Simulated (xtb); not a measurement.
**CH3CuN2S (Cu(NH3)(NCS)): GFN2-xTB**

We compute an optimisation with harmonic vibrations of CH3CuN2S (Cu(NH3)(NCS)). 

The calculation is run with xtb 6.7.1.

18 further runs of the same task are left out: 18 set aside as unsound or not needed.

**1. Starting point**

CH3CuN2S has 8 atoms, charge 0, and is taken as a singlet. As SMILES, `[NH3]->[Cu][N]=C=S`. Geometry: a GFN2-xTB relaxation, a rough one for these elements and not checked as a minimum. This is one conformer, not always the lowest. The run starts from this shape.

Bond lengths: Cu1–N2 1.933 Å, Cu1–N6 1.769 Å, N6–C7 1.180 Å, C7–S8 1.569 Å, N2–H3 1.017 Å, N2–H4 1.017 Å, N2–H5 1.017 Å. Angles: N2–Cu1–N6 180.0°, Cu1–N6–C7 179.8°, N6–C7–S8 180.0°, Cu1–N2–H3 109.5°, Cu1–N2–H4 109.5°, Cu1–N2–H5 109.5°, H3–N2–H4 109.5°, H3–N2–H5 109.4°, H4–N2–H5 109.5°.

**2. An optimisation with harmonic vibrations at GFN2-xTB**

The input, input.xyz:

```xyz
8

Cu     0.000760     0.001020     0.060930
N     -0.004210    -0.016710     1.993620
H      0.804790    -0.533540     2.330420
H     -0.855120    -0.464270     2.326330
H      0.035200     0.938350     2.342040
N      0.004640     0.016860    -1.708010
C      0.006000     0.024070    -2.888280
S      0.007940     0.034220    -4.457040
```

Command:

```sh
xtb input.xyz --ohess vtight > input.out
```

The program printed:

```text
* xtb version 6.7.1
[...]
          :  # basis functions                  35          :
[...]
          :  # electrons                        34          :
[...]
          :  Hamiltonian                  GFN2-xTB          :
[...]
          :  net charge                          0          :
          :  unpaired electrons                  0          :
[...]
   *** convergence criteria satisfied after 12 iterations ***
[...]
   *** GEOMETRY OPTIMIZATION CONVERGED AFTER 1 ITERATIONS ***
[...]
   *** convergence criteria satisfied after 3 iterations ***
[...]
         ::                     SUMMARY                     ::
         :::::::::::::::::::::::::::::::::::::::::::::::::::::
         :: total energy             -16.665862265009 Eh    ::
         :: gradient norm              0.000160303040 Eh/a0 ::
         :: HOMO-LUMO gap              4.271552436054 eV    ::
         ::.................................................::
         :: SCC energy               -16.846652476601 Eh    ::
         :: -> isotropic ES            0.039095909176 Eh    ::
         :: -> anisotropic ES          0.003838013700 Eh    ::
         :: -> anisotropic XC          0.006687684133 Eh    ::
         :: -> dispersion             -0.004219252444 Eh    ::
         :: repulsion energy           0.180790211592 Eh    ::
         :: add. restraining           0.000000000000 Eh    ::
         :: total charge              -0.000000000000 e     ::
         :::::::::::::::::::::::::::::::::::::::::::::::::::::
[...]
        17        2.0000           -0.3387909              -9.2190 (HOMO)
        18                         -0.1818143              -4.9474 (LUMO)
[...]
     #   Z          covCN         q      C6AA      α(0)
     1  29 Cu       1.602     0.099   147.797    27.682
     2   7 N        3.363    -0.289    27.440     7.780
     3   1 H        0.860     0.209     1.063     1.615
     4   1 H        0.860     0.209     1.063     1.615
     5   1 H        0.860     0.209     1.063     1.615
     6   7 N        1.746    -0.260    27.560     7.770
     7   6 C        1.890     0.171    27.022     8.396
     8  16 S        0.995    -0.345   154.106    20.996
[...]
     #   Z sym  total        # sym  WBO       # sym  WBO       # sym  WBO
 ---------------------------------------------------------------------------
     1  29 Cu   1.553 --     6 N    0.840     2 N    0.570
     2   7 N    3.423 --     5 H    0.943     3 H    0.943     4 H    0.943
                             1 Cu   0.570
     3   1 H    0.956 --     2 N    0.943
     4   1 H    0.956 --     2 N    0.943
     5   1 H    0.956 --     2 N    0.943
     6   7 N    3.475 --     7 C    2.233     1 Cu   0.840     8 S    0.378
     7   6 C    3.953 --     6 N    2.233     8 S    1.675
     8  16 S    2.111 --     7 C    1.675     6 N    0.378
 ---------------------------------------------------------------------------
[...]
molecular dipole:
                 x           y           z       tot (Debye)
 q only:       -0.009      -0.037       4.499
   full:       -0.010      -0.041       4.932      12.536
molecular quadrupole (traceless):
[...]
 projected vibrational frequencies (cm⁻¹)
eigval :       -0.00    -0.00    -0.00     0.00     0.00     0.00
eigval :       34.93    35.01   127.61   127.68   233.44   356.10
eigval :      356.16   434.30   518.57   519.06   980.20  1166.93
eigval :     1491.97  1492.41  2237.32  3382.32  3401.18  3401.48
 reduced masses (amu)
   1: 33.78   2: 27.36   3: 30.72   4: 40.70   5: 32.81   6: 16.62   7: 18.79   8: 18.79
   9: 28.82  10: 28.83  11: 20.62  12: 13.57  13: 13.58  14: 38.71  15:  3.34  16:  3.33
  17: 20.42  18:  3.31  19:  1.81  20:  1.81  21: 12.94  22:  1.22  23:  2.04  24:  2.04
[...]
         ::                  THERMODYNAMIC                  ::
         :::::::::::::::::::::::::::::::::::::::::::::::::::::
         :: total free energy         -16.651028806797 Eh   ::
         ::.................................................::
         :: total energy              -16.665862265009 Eh   ::
         :: zero point energy           0.046239232257 Eh   ::
         :: G(RRHO) w/o ZPVE           -0.031405774046 Eh   ::
         :: G(RRHO) contrib.            0.014833458211 Eh   ::
         :::::::::::::::::::::::::::::::::::::::::::::::::::::
[...]
          | TOTAL ENERGY              -16.665862265009 Eh   |
          | TOTAL ENTHALPY            -16.610759319173 Eh   |
          | TOTAL FREE ENERGY         -16.651028806797 Eh   |
          | GRADIENT NORM               0.000160214427 Eh/α |
[...]
```

Standard error:

```text
normal termination of xtb
```

It also wrote vibspectrum:

```text
$vibrational spectrum
#  mode     symmetry     wave number   IR intensity    selection rules
#                         cm**(-1)      (km*mol⁻¹)        IR
     1                      -0.00         0.00000          -
     2                      -0.00         0.00000          -
     3                      -0.00         0.00000          -
     4                       0.00         0.00000          -
     5                       0.00         0.00000          -
     6                       0.00         0.00000          -
     7        a             34.93        10.17418         YES
     8        a             35.01        10.20382         YES
     9        a            127.61         0.11705         YES
    10        a            127.68         0.11733         YES
    11        a            233.44        16.76458         YES
    12        a            356.10        18.75056         YES
    13        a            356.16        18.65327         YES
    14        a            434.30        10.92881         YES
    15        a            518.57        79.98222         YES
    16        a            519.06        79.97162         YES
    17        a            980.20         0.06986         YES
    18        a           1166.93       430.10146         YES
    19        a           1491.97        47.61061         YES
    20        a           1492.41        47.70863         YES
    21        a           2237.32      1145.94237         YES
    22        a           3382.32         0.58799         YES
    23        a           3401.18        27.02030         YES
    24        a           3401.48        26.98015         YES
$end
```

It also wrote xtbopt.xyz:

```text
8
 energy: -16.665862265009 gnorm: 0.000160303040 xtb: 6.7.1
Cu           0.00076021802707        0.00102010236243        0.06092999556640
N           -0.00420312842834       -0.01670649846937        1.99362004384494
H            0.80479534110010       -0.53354014655486        2.33041812193816
H           -0.85511431044742       -0.46426146242580        2.32633379521819
H            0.03521308846594        0.93835390326705        2.34203823938128
N            0.00463412618332        0.01685699469616       -1.70801004560990
C            0.00599004400442        0.02406492763692       -2.88828006293203
S            0.00792462112983        0.03421217950491       -4.45704008740705
```

It took 0.22 s on 1 thread of Intel Xeon Platinum 8488C (Sapphire Rapids), shared host.

**3. What came out**

Level: GFN2-xTB.

| quantity | value |
| --- | --- |
| total energy at the end | -16.66586 Eh |
| dipole moment | 12.54 D |
| HOMO energy | -9.22 eV |
| LUMO energy | -4.95 eV |
| HOMO–LUMO gap | 4.27 eV |
| dispersion energy | -11.08 kJ/mol |
| mean polarisability (D4 model) | 77.5 bohr³ |
| lowest harmonic wavenumber | 35 cm⁻¹ |
| highest harmonic wavenumber | 3401 cm⁻¹ |
| zero-point energy | 121.4 kJ/mol |

At the final geometry: Bond lengths: Cu1–N2 1.933 Å, Cu1–N6 1.769 Å, N6–C7 1.180 Å, C7–S8 1.569 Å, N2–H3 1.017 Å, N2–H4 1.017 Å, N2–H5 1.017 Å. Angles: N2–Cu1–N6 180.0°, Cu1–N6–C7 179.8°, N6–C7–S8 180.0°, Cu1–N2–H3 109.5°, Cu1–N2–H4 109.5°, Cu1–N2–H5 109.5°, H3–N2–H4 109.5°, H3–N2–H5 109.4°, H4–N2–H5 109.5°. All 18 modes are real, so the shape is a minimum at this level. Mulliken charges run from -0.35 on S8 to +0.21 on H4.
